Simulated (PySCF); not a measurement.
# C3H6O2Si: the cost of one run

Programs: PySCF 2.14.0, with density-fitted response routines of our own. Each step states its level of theory. These are calculated values for one molecule in the gas phase, unless marked as measured. Atoms are numbered from 0 throughout.

## Step 1: The starting structure

12 atoms, charge 0, multiplicity 1; geometry from: GFN2-xTB. The atoms were then displaced at random by about 0.01 Å, so the start is not that level's minimum.

Bonds of the start (Å): C0–C1 1.34, C1–Si2 1.89, Si2–C3 1.87, C3–O4 1.22, C3–O5 1.37, C0–H6 1.10, C0–H7 1.06, C1–H8 1.07, Si2–H9 1.45, Si2–H10 1.49, O5–H11 0.97.

## Step 2: Relaxing the molecule at PBE0-D3(BJ)/def2-SVP

What the job is given:

```
{"job": {"xc": "PBE0", "basis": "def2-SVP", "d3": "d3bj", "grid": 1, "shake": 0.01, "kind": "geom"}, "charge": 0, "multiplicity": 1}
C      2.443070    -0.157860    -0.708980
C      1.177380    -0.494280    -0.412410
Si    -0.145550     0.661290     0.283410
C     -1.724070    -0.341450     0.363780
O     -1.892410    -1.535540     0.178510
O     -2.801840     0.449020     0.667180
H      2.779820     0.876600    -0.573090
H      3.162100    -0.820320    -1.118300
H      0.887630    -1.515380    -0.554850
H     -0.388740     1.833710    -0.536780
H      0.159820     1.085160     1.674210
H     -3.617510    -0.069240     0.728290
```

Command:

```bash
> OMP_NUM_THREADS=1 python probes_run.py task.json out
```

One launch serves the whole session: the jobs run in the order shown.

**Question.** How long does this first job take on 1 thread of Arm Neoverse V1, shared host, and how much memory does it need?

About 59 s, with a peak of 0.49 GiB.
